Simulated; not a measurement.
# Sb3P2W: from a guess to a relaxed structure, part 4 of 4

Where does this trial cell of Sb3P2W go when cell and atoms are let free?

DFT PBE, scalar-relativistic, plane waves, PAW.

### 5 Relaxation on the finer mesh

The end of the coarse run is made exact in the group found at a tolerance of 0.06 Å and reduced to its primitive cell.

input.yaml

```yaml
crystal:
  lattice:
    - [5.1175501407, 0.0, 0.0]
    - [-2.5587750704, 4.431928427, 0.0]
    - [0.0, 0.0, 5.5211690821]
  atoms:
    - { symbol: Sb, position: [0.0, 0.0, 0.0] }
    - { symbol: Sb, position: [0.3333333333, 0.6666666667, 0.5] }
    - { symbol: Sb, position: [0.6666666667, 0.3333333333, 0.5] }
    - { symbol: P, position: [0.3333333333, 0.6666666667, 0.0] }
    - { symbol: P, position: [0.6666666667, 0.3333333333, 0.0] }
    - { symbol: W, position: [0.0, 0.0, 0.5] }
basis:
  ecutwfc: 420
kpoints:
  mp_grid: { grid: [12, 12, 8] }
hamiltonian:
  xc: pbe
scf:
  occupations: { method: gaussian, width: 0.1 }
output:
  forces: true
  stress: true
  eigenvalues: true
relax:
  adjacent_minimum: "off"
  f_tol: 0.01
  max_steps: 80
  cell: { stress_tol: 0.05 }
```

Launch:

```
$ dft run input.yaml --threads 1 --pin off --max-ram 2560MiB --backend cpu --events-out ev --progress --plain --runs-dir out
```

Standard output:

```text
Warning: RAYON_NUM_THREADS=1 ignored (pool sized by the plan → 1); use --threads N
Engine: dft, x86_64-unknown-linux-gnu
Pseudopotentials: kind: paw
Pseudopotential: Sb, paw, valence charge 15, recommended cutoff 420 eV (normal), Sb.paw
Pseudopotential: P, paw, valence charge 5, recommended cutoff 420 eV (normal), P.paw
Pseudopotential: W, paw, valence charge 14, recommended cutoff 420 eV (normal), W.paw
Functional definition: PBE
  parameter kappa = 0.804
  parameter beta = 0.06672455060314922
  exchange = pbe_x(kappa = kappa, mu = beta*pi^2/3)
  correlation = pbe_c(beta = beta)
Crystal: 6 atoms, lattice volume = 125.224 Å³
Basis set: ecut = 420 eV, 2509 PW (Γ), exchange–correlation on 72×72×80 points (8 copies of the dense FFT grid, shifted against one another)
Bands: 42, of which v1, the nominal top of the filled ones, is band 35 counted from 1 (34 counted from 0)
Symmetry: 24 space group operations
Space group: P6/mmm (ITA 191), of the structure as read, at distance tolerance 5.0e-5 Å
k-points: 95 of 1152
Non-local potential: Sb, projectors of the file, l = 0: 2, l = 1: 2, l = 2: 2, l = 3: 2
Non-local potential: P, projectors of the file, l = 0: 2, l = 1: 2, l = 2: 2
Non-local potential: W, projectors of the file, l = 0: 3, l = 1: 2, l = 2: 2, l = 3: 1
PAW form: soft (Blöchl's): semilocal exchange-correlation on the pseudo side does not see the compensation charge
PAW one-centre angular grid: Sb, 590 points (default); XC on 64 Gauss nodes
PAW one-centre angular grid: P, 110 points (default); XC on 64 Gauss nodes
PAW one-centre angular grid: W, 590 points (default); XC on 64 Gauss nodes
Initial density: superposition of atomic densities (neutral atoms: chi_scale 0, normalization atom), corrected by the library's trained network
Initial wavefunctions: pseudopotential atomic-orbital guess
Functional: x = pbe(κ = 0.804, μ = 0.2195149727645171), c = pbe(β = 0.06672455060314922)
SCF iter   1: F=—  HF=-31346.022549 eV  |F-HF|=—  |Δ(HF+E_count)|=         —  Δρ=3.86e-3  dr2=2.54e-2  ethr=1.77e-3  ⟨swp⟩=8.1  Hψ=18726  notcnv=0
preconditioner: auto → Kerker (q_TF=auto, 2.470 Å⁻¹)  [metal: Δε(μ)=0.013 eV  Ē_g=7.230 eV  σ=0.100 eV  W_gap=0.07  n_scr=28 (ndim 8)  ℏωp=18.5 eV  f_vac=0.000  D(μ)=5.11/eV (n_scr^D=52)]
SCF iter   2: F=—  HF=-31346.019695 eV  |F-HF|=—  |Δ(HF+E_count)|=   2.85e-3  Δρ=2.39e-3  dr2=9.86e-3  ethr=3.68e-5  ⟨swp⟩=2.0  Hψ=5417  notcnv=0  defer=3
SCF iter   3: F=—  HF=-31346.018264 eV  |F-HF|=—  |Δ(HF+E_count)|=   1.43e-3  Δρ=3.89e-4  dr2=4.04e-4  ethr=1.43e-5  ⟨swp⟩=2.0  Hψ=4946  notcnv=0  defer=3
SCF iter   4: F=—  HF=-31346.018225 eV  |F-HF|=—  |Δ(HF+E_count)|=   3.89e-5  Δρ=1.75e-4  dr2=7.66e-5  ethr=5.85e-7  ⟨swp⟩=1.9  Hψ=4468  notcnv=0  defer=3
SCF iter   5: F=—  HF=-31346.018223 eV  |F-HF|=—  |Δ(HF+E_count)|=   1.63e-6  Δρ=2.50e-5  dr2=5.43e-7  ethr=1.11e-7  ⟨swp⟩=2.1  Hψ=4964  notcnv=0  defer=3
SCF iter   6: F=-31346.018223 eV  HF=-31346.018223 eV  |F-HF|=2.33e-8  |Δ(HF+E_count)|=   2.48e-7  Δρ=7.66e-6  dr2=6.39e-8  ethr=1.45e-10  ⟨swp⟩=11.0  Hψ=20351  notcnv=0
SCF 1 converged in 6 iterations: F = -31346.018223 eV  dr2 = 6.39e-8
relax step   1: F+E_penalty+E_count = -31346.01822326 eV  Δ(F+E_penalty+E_count) = +0.000e0 eV  max|allowed force component| = 2.220e-16 eV/Å  Δτ_max = 0.0000 Å  P = +0.265 GPa  Ω = 125.224 Å³  (6 SCF iters, dr2 threshold 1.00e-7 eV, accepted)
Crystal: 6 atoms, lattice volume = 126.353 Å³
Basis set: ecut = 420 eV, 2533 PW (Γ), exchange–correlation on 72×72×80 points (8 copies of the dense FFT grid, shifted against one another)
Initial density: handed on by an earlier stage of this run
Initial wavefunctions: those handed on with the density
iter 1 solved again at ethr=4.21e-6 eV; its pass at ethr=3.10e-3 eV (dr2=2.91e-3 eV) is discarded
SCF iter   1: F=—  HF=-31346.017709 eV  |F-HF|=—  |Δ(HF+E_count)|=         —  Δρ=9.28e-4  dr2=2.94e-3  ethr=4.21e-6  ⟨swp⟩=2.5  Hψ=20950  notcnv=0
preconditioner: auto → Kerker (q_TF=auto, 2.467 Å⁻¹)  [metal: Δε(μ)=0.003 eV  Ē_g=7.173 eV  σ=0.100 eV  W_gap=0.02  n_scr=28 (ndim 8)  ℏωp=18.4 eV  f_vac=0.000  D(μ)=5.08/eV (n_scr^D=52)]
SCF iter   2: F=—  HF=-31346.017408 eV  |F-HF|=—  |Δ(HF+E_count)|=   3.01e-4  Δρ=5.29e-4  dr2=9.83e-4  ethr=4.21e-6  ⟨swp⟩=1.1  Hψ=3998  notcnv=0
SCF iter   3: F=—  HF=-31346.017243 eV  |F-HF|=—  |Δ(HF+E_count)|=   1.65e-4  Δρ=7.55e-5  dr2=1.30e-5  ethr=1.42e-6  ⟨swp⟩=2.0  Hψ=4442  notcnv=0
SCF iter   4: F=—  HF=-31346.017243 eV  |F-HF|=—  |Δ(HF+E_count)|=   4.67e-7  Δρ=1.92e-5  dr2=8.31e-7  ethr=1.88e-8  ⟨swp⟩=2.5  Hψ=7070  notcnv=0
iter 5 did not close the SCF: its close was put off for the readings that it lacked (scf_convergence_deferred on its scf_iter line)
SCF iter   5: F=-31346.017242 eV  HF=-31346.017242 eV  |F-HF|=3.34e-8  |Δ(HF+E_count)|=   1.91e-7  Δρ=6.83e-6  dr2=8.36e-8  ethr=1.20e-9  ⟨swp⟩=2.0  Hψ=6915  notcnv=0
SCF iter   6: F=-31346.017242 eV  HF=-31346.017242 eV  |F-HF|=1.06e-9  |Δ(HF+E_count)|=   5.14e-9  Δρ=1.36e-6  dr2=3.41e-9  ethr=1.21e-10  ⟨swp⟩=4.4  Hψ=13653  notcnv=0
SCF 2 converged in 6 iterations: F = -31346.017242 eV  dr2 = 3.41e-9
relax step   2: F+E_penalty+E_count = -31346.01724245 eV  Δ(F+E_penalty+E_count) = +9.808e-4 eV  max|allowed force component| = 2.051e-16 eV/Å  Δτ_max = 0.0000 Å  P = -0.553 GPa  Ω = 126.353 Å³  energy of the carried Pulay correction = -3.043e-4 eV  (6 SCF iters, dr2 threshold 6.00e-7 eV, rejected (line search))
Crystal: 6 atoms, lattice volume = 125.627 Å³
iter 1 solved again at ethr=1.71e-6 eV; its pass at ethr=3.10e-3 eV (dr2=1.18e-3 eV) is discarded
SCF iter   1: F=—  HF=-31346.019479 eV  |F-HF|=—  |Δ(HF+E_count)|=         —  Δρ=5.65e-4  dr2=1.26e-3  ethr=1.71e-6  ⟨swp⟩=2.9  Hψ=18888  notcnv=0
preconditioner: auto → Kerker (q_TF=auto, 2.469 Å⁻¹)  [metal: Δε(μ)=0.002 eV  Ē_g=7.199 eV  σ=0.100 eV  W_gap=0.01  n_scr=28 (ndim 8)  ℏωp=18.4 eV  f_vac=0.000  D(μ)=5.08/eV (n_scr^D=52)]
SCF iter   2: F=—  HF=-31346.019376 eV  |F-HF|=—  |Δ(HF+E_count)|=   1.04e-4  Δρ=3.11e-4  dr2=3.89e-4  ethr=1.71e-6  ⟨swp⟩=1.0  Hψ=3990  notcnv=0
SCF iter   3: F=—  HF=-31346.019324 eV  |F-HF|=—  |Δ(HF+E_count)|=   5.22e-5  Δρ=4.68e-5  dr2=5.21e-6  ethr=5.63e-7  ⟨swp⟩=2.0  Hψ=4205  notcnv=0
SCF iter   4: F=—  HF=-31346.019320 eV  |F-HF|=—  |Δ(HF+E_count)|=   3.48e-6  Δρ=1.26e-5  dr2=3.31e-7  ethr=7.56e-9  ⟨swp⟩=3.1  Hψ=8352  notcnv=0
SCF iter   5: F=—  HF=-31346.019320 eV  |F-HF|=—  |Δ(HF+E_count)|=   9.26e-8  Δρ=4.80e-6  dr2=4.08e-8  ethr=4.80e-10  ⟨swp⟩=2.0  Hψ=6827  notcnv=0
SCF iter   6: F=—  HF=-31346.019320 eV  |F-HF|=—  |Δ(HF+E_count)|=   2.85e-9  Δρ=9.17e-7  dr2=1.67e-9  ethr=5.91e-11  ⟨swp⟩=2.0  Hψ=5027  notcnv=0
SCF iter   7: F=-31346.019320 eV  HF=-31346.019320 eV  |F-HF|=1.46e-11  |Δ(HF+E_count)|=  4.73e-11  Δρ=1.83e-7  dr2=4.67e-11  ethr=1.00e-12  ⟨swp⟩=5.8  Hψ=20047  notcnv=0
SCF 3 converged in 7 iterations: F = -31346.019320 eV  dr2 = 4.67e-11
relax step   3: F+E_penalty+E_count = -31346.01932011 eV  Δ(F+E_penalty+E_count) = -1.097e-3 eV  max|allowed force component| = 3.207e-16 eV/Å  Δτ_max = 0.0000 Å  P = -0.026 GPa  Ω = 125.627 Å³  energy of the carried Pulay correction = -1.099e-4 eV  (7 SCF iters, accepted)
Initial wavefunctions: pseudopotential atomic-orbital guess (no wavefunctions were taken with the density)
iter 1 solved again at ethr=6.44e-7 eV; its pass at ethr=3.10e-3 eV (dr2=4.44e-4 eV) is discarded
SCF iter   1: F=—  HF=-31346.019423 eV  |F-HF|=—  |Δ(HF+E_count)|=         —  Δρ=2.26e-5  dr2=1.91e-8  ethr=6.44e-7  ⟨swp⟩=3.2  Hψ=28046  notcnv=0
eigensolver tolerance schedule: the retry pair's looser diagonalisation over-reported the residual by 23248.73 of it (diagonalisation noise at an unbounded share of the residual, at the tolerance the schedule requests for it); recorded, not acted on — ethr = c·dr2/N_el stays at c = 1.0e-1
preconditioner: auto → Kerker (q_TF=auto, 2.469 Å⁻¹)  [metal: Δε(μ)=0.004 eV  Ē_g=7.200 eV  σ=0.100 eV  W_gap=0.02  n_scr=28 (ndim 8)  ℏωp=18.4 eV  f_vac=0.000  D(μ)=5.09/eV (n_scr^D=52)]
SCF iter   2: F=—  HF=-31346.019425 eV  |F-HF|=—  |Δ(HF+E_count)|=   1.82e-6  Δρ=1.15e-5  dr2=4.72e-9  ethr=2.77e-11  ⟨swp⟩=3.9  Hψ=9765  notcnv=0
SCF iter   3: F=—  HF=-31346.019426 eV  |F-HF|=—  |Δ(HF+E_count)|=   7.52e-7  Δρ=1.39e-6  dr2=7.95e-11  ethr=6.84e-12  ⟨swp⟩=2.2  Hψ=7326  notcnv=0
iter 4 did not close the SCF: its close was put off for the readings that it lacked (scf_convergence_deferred on its scf_iter line)
SCF iter   4: F=-31346.019426 eV  HF=-31346.019426 eV  |F-HF|=0.00e0  |Δ(HF+E_count)|=   1.08e-8  Δρ=8.14e-8  dr2=4.42e-12  ethr=1.00e-12  ⟨swp⟩=1.1  Hψ=4005  notcnv=0
iter 5 did not close the SCF: its close was put off for the readings that it lacked (scf_convergence_deferred on its scf_iter line)
SCF iter   5: F=-31346.019426 eV  HF=-31346.019426 eV  |F-HF|=0.00e0  |Δ(HF+E_count)|=    0.00e0  Δρ=2.25e-8  dr2=6.68e-13  ethr=1.00e-12  ⟨swp⟩=1.1  Hψ=4002  notcnv=0
iter 6 did not close the SCF: its close was put off for the readings that it lacked (scf_convergence_deferred on its scf_iter line)
SCF iter   6: F=-31346.019426 eV  HF=-31346.019426 eV  |F-HF|=7.28e-12  |Δ(HF+E_count)|=  7.28e-12  Δρ=7.52e-9  dr2=1.03e-13  ethr=1.00e-12  ⟨swp⟩=1.1  Hψ=3996  notcnv=0
iter 7 did not close the SCF: its close was put off for the readings that it lacked (scf_convergence_deferred on its scf_iter line)
SCF iter   7: F=-31346.019426 eV  HF=-31346.019426 eV  |F-HF|=7.28e-12  |Δ(HF+E_count)|=    0.00e0  Δρ=2.86e-9  dr2=2.00e-14  ethr=1.00e-12  ⟨swp⟩=1.1  Hψ=3997  notcnv=0
SCF iter   8: F=-31346.019426 eV  HF=-31346.019426 eV  |F-HF|=3.64e-12  |Δ(HF+E_count)|=    0.00e0  Δρ=1.36e-9  dr2=4.03e-15  ethr=1.00e-12  ⟨swp⟩=3.9  Hψ=12586  notcnv=0
SCF 4 converged in 8 iterations: F = -31346.019426 eV  dr2 = 4.03e-15
relax step   4: F+E_penalty+E_count = -31346.01942552 eV  Δ(F+E_penalty+E_count) = -1.054e-4 eV  max|allowed force component| = 1.496e-16 eV/Å  Δτ_max = 0.0000 Å  P = -0.026 GPa  Ω = 125.627 Å³  stress off target by 4.82e-2 GPa  SCF on the basis re-selected at this cell (its energy is not comparable with the rows above)  (8 SCF iters)
basis re-selected at this cell: Δ(F+E_penalty+E_count) = -1.054e-4 eV, ΔP = +0.000 GPa vs the last step (what re-selecting the basis moved, of the pressure what is left beyond the Pulay correction that the steps carried, after the strain that the cell walked since its last selection, with what the two solves' SCF thresholds leave and, on support functions, any second-order correction that the steps lacked; it is no measure of the basis error at this ecutwfc). This SCF's stress stands 4.82e-2 GPa from its target on what of the cell is left free (relax.cell.stress_tol is 5.00e-2 GPa) and its largest allowed force component is 1.50e-16 eV/Å (relax.f_tol is 1.00e-2 eV/Å): within both
SCF converged after 8 iterations
Free energy (F): -31346.019426 eV
Harris-Foulkes:  -31346.019426 eV  (|F-HF|=3.64e-12)
Internal energy: -31345.993993 eV  (E = F + TS)
E sigma→0 (E₀):  -31346.006709 eV
Entropy (-TS):   -0.025432 eV (-4.239 meV/atom)
Fermi energy:    12.698015 eV
--- Per-component energies (eV) ---
  E_band       = -532.015491
  E_kinetic    = 1208.352408
  E_local      = -5711.116777  (includes V_loc(G=0)·N_el)
  E_nonlocal   = 1160.426859
  E_hartree    = 2543.661067
  E_xc         = -802.983089
  E_vxc        = -646.665089  (∫ρ·V_xc dr)
  E_paw        = -23431.418551  (= ΣΔE_a)
  E_vpaw       = -1630.334963  (= ΣTr[D̂ρ^β])
  E_aug_tail   = -0.000058  (compensation charges beyond the density's cutoff)
  E_ewald      = -6312.915850
  E_smearing   = -0.025432  (= −TS)
  E_closure    = 0.000000  (closes the sum)
  Σ components = -31346.019426   (vs F -31346.019426, Δ=0.00e0)
--- Forces (eV/Å), atoms counted from 1 ---
  atom   1  Sb    -0.00000000     0.00000000     0.00000000
  atom   2  Sb     0.00000000    -0.00000000    -0.00000000
  atom   3  Sb    -0.00000000     0.00000000     0.00000000
  atom   4  P     -0.00000000     0.00000000     0.00000000
  atom   5  P      0.00000000    -0.00000000    -0.00000000
  atom   6  W     -0.00000000    -0.00000000     0.00000000
  max |Σ_I F_I| component: 3.47e-17 eV/Å
--- Stress (GPa, compression-positive) ---
       -0.014595      -0.000000      -0.000000
       -0.000000      -0.014595       0.000000
       -0.000000       0.000000      -0.048169
  P = ⅓ Tr σ = -0.0258 GPa (-0.258 kbar)
--- Band table (eV; the first three rows and the last of 95) ---
  k-point 0: bands = ["-61.1198", "-25.3802", "-25.3802", "-25.3744", "-16.5716", "-16.5115", "-16.5115", "-16.5040", "-16.5040", "-16.5007", "-16.5007", "-16.4631", "-16.4574", "-16.4574", "-16.4149", "-16.4149", "-16.3173", "-16.3173", "-16.3048", "-1.0185", "2.2054", "3.4040", "5.1896", "6.3168", "7.4329", "7.4329", "7.5953", "8.9140", "8.9140", "9.6712", "10.0154", "10.0154", "12.0346", "12.0346", "12.3827", "13.3042", "13.3042", "13.8354", "15.6332", "15.7639", "15.7639", "16.6026"]
  k-point 1: bands = ["-61.1198", "-25.3802", "-25.3802", "-25.3755", "-16.5715", "-16.5121", "-16.5121", "-16.5034", "-16.5034", "-16.5007", "-16.5007", "-16.4630", "-16.4573", "-16.4573", "-16.4149", "-16.4149", "-16.3172", "-16.3172", "-16.3019", "-0.9461", "1.9722", "3.4606", "5.1493", "6.7825", "7.1418", "7.4852", "7.4852", "8.9017", "8.9017", "9.8900", "9.8900", "10.2864", "11.6146", "12.0417", "12.0417", "13.2986", "13.2986", "14.0974", "15.6652", "15.6652", "16.2317", "16.6939"]
  k-point 2: bands = ["-61.1198", "-25.3803", "-25.3803", "-25.3781", "-16.5711", "-16.5134", "-16.5134", "-16.5021", "-16.5021", "-16.5007", "-16.5007", "-16.4627", "-16.4572", "-16.4572", "-16.4149", "-16.4149", "-16.3169", "-16.3169", "-16.2950", "-0.7331", "1.4279", "3.6204", "5.2317", "6.3976", "7.6318", "7.6318", "7.7496", "8.8721", "8.8721", "9.5792", "9.5792", "10.5771", "11.5203", "12.0673", "12.0673", "13.2698", "13.2698", "13.8856", "15.4409", "15.5534", "15.5534", "17.8419"]
  k-point 94: bands = ["-61.1198", "-25.3818", "-25.3805", "-25.3805", "-16.5650", "-16.5520", "-16.5520", "-16.5177", "-16.5038", "-16.5038", "-16.4843", "-16.4843", "-16.4505", "-16.4228", "-16.4228", "-16.3544", "-16.3167", "-16.3167", "-16.2845", "1.8220", "1.8220", "2.3661", "2.3661", "2.8328", "6.1697", "9.2579", "9.6591", "9.6591", "10.4382", "10.8296", "10.8296", "11.7441", "11.7441", "11.9980", "11.9980", "14.3449", "14.3449", "14.5703", "14.9427", "15.1204", "15.1204", "17.0195"]
--- Relaxed structure (3 steps of the walk, 2 accepted, 1 SCFs on fresh bases) ---
  F+E_penalty+E_count = -31346.01942552 eV   max|allowed force component| = 1.496e-16 eV/Å   (the final SCF, on the basis selected at the relaxed cell)
  cell:  # Å, volume = 125.6271 Å³
    - [5.129983640157816, 2.8937601882030746e-11, 1.6416959069366853e-34]
    - [-2.564991820103969, 4.442696153360768, -1.105198025615904e-34]
    - [1.4169405960869988e-34, -3.542351490217497e-35, 5.512146574213]
  atoms:
    - { symbol: Sb, position: [-6.481303462413573e-35, 2.9272309586097685e-35, 9.689624283415055e-37] }
    - { symbol: Sb, position: [0.33333333333333337, 0.6666666666666667, 0.5] }
    - { symbol: Sb, position: [0.6666666666666666, 0.3333333333333333, 0.5] }
    - { symbol: P, position: [0.33333333333333337, 0.6666666666666667, 1.8410286138488595e-35] }
    - { symbol: P, position: [0.6666666666666666, 0.3333333333333333, -1.647236128180559e-35] }
    - { symbol: W, position: [4.899377423625367e-35, 3.108296791024354e-35, 0.5] }
```

Wall time 4.3 min (1 thread of Intel Xeon at 2.50GHz (Skylake/Cascade Lake), shared host); peak memory 0.68 GiB.

The steps of the relaxation:

| step | E - E(step 1) (eV/cell) | largest force component (eV/Å) | pressure (GPa) | volume (Å³) |
| --- | --- | --- | --- | --- |
| 1 | 0.0000 | 0.0000 | 0.27 | 125.22 |
| 2 | 0.0010 | 0.0000 | -0.55 | 126.35 |
| 3 | -0.0011 | 0.0000 | -0.03 | 125.63 |
| 4 | -0.0012 | 0.0000 | -0.03 | 125.63 |

Step 1 is the start. Step 4 repeats the geometry before it on a plane-wave basis chosen anew for that cell, so its energy need not be comparable with the rows above. Step 2 was tried and not accepted.

|  | before | after | change |
| --- | --- | --- | --- |
| a (Å) | 5.118 | 5.130 | +0.2 % |
| b (Å) | 5.118 | 5.130 | +0.2 % |
| c (Å) | 5.521 | 5.512 | -0.2 % |
| volume (Å³/atom) | 20.87 | 20.94 | +0.3 % |
| shortest distance (Å) | 2.761 | 2.756 | -0.2 % |
| space group (0.01 Å) | P6/mmm | P6/mmm | same |

The run keeps the 24 symmetry operations of the start, so it could not have lowered the symmetry.

### 6 Summary of results

What follows sums up all 4 parts. Changes of volume or cell count from the first structure of part 1.

| quantity | value |
| --- | --- |
| symmetry at the end (tolerance 0.05 Å) | space group P6/mmm (No. 191) |
| conventional cell | a = 5.130 Å, b = 5.130 Å, c = 5.512 Å, α = 90.00°, β = 90.00°, γ = 120.00° |
| volume | 20.94 Å³/atom |
| energy over the elements, black P | +0.60 eV/atom |
| gap on the mesh | none (metal) |

What this shows: The space group P6/mmm (No. 191) is kept, and the volume per atom shrinks by 28.8 % from the first guess. With a positive formation energy it can't be a ground state. No finished test with a distortion of lower symmetry is shown, so the end may be a saddle point. Spin-orbit coupling is left out for Sb, W.
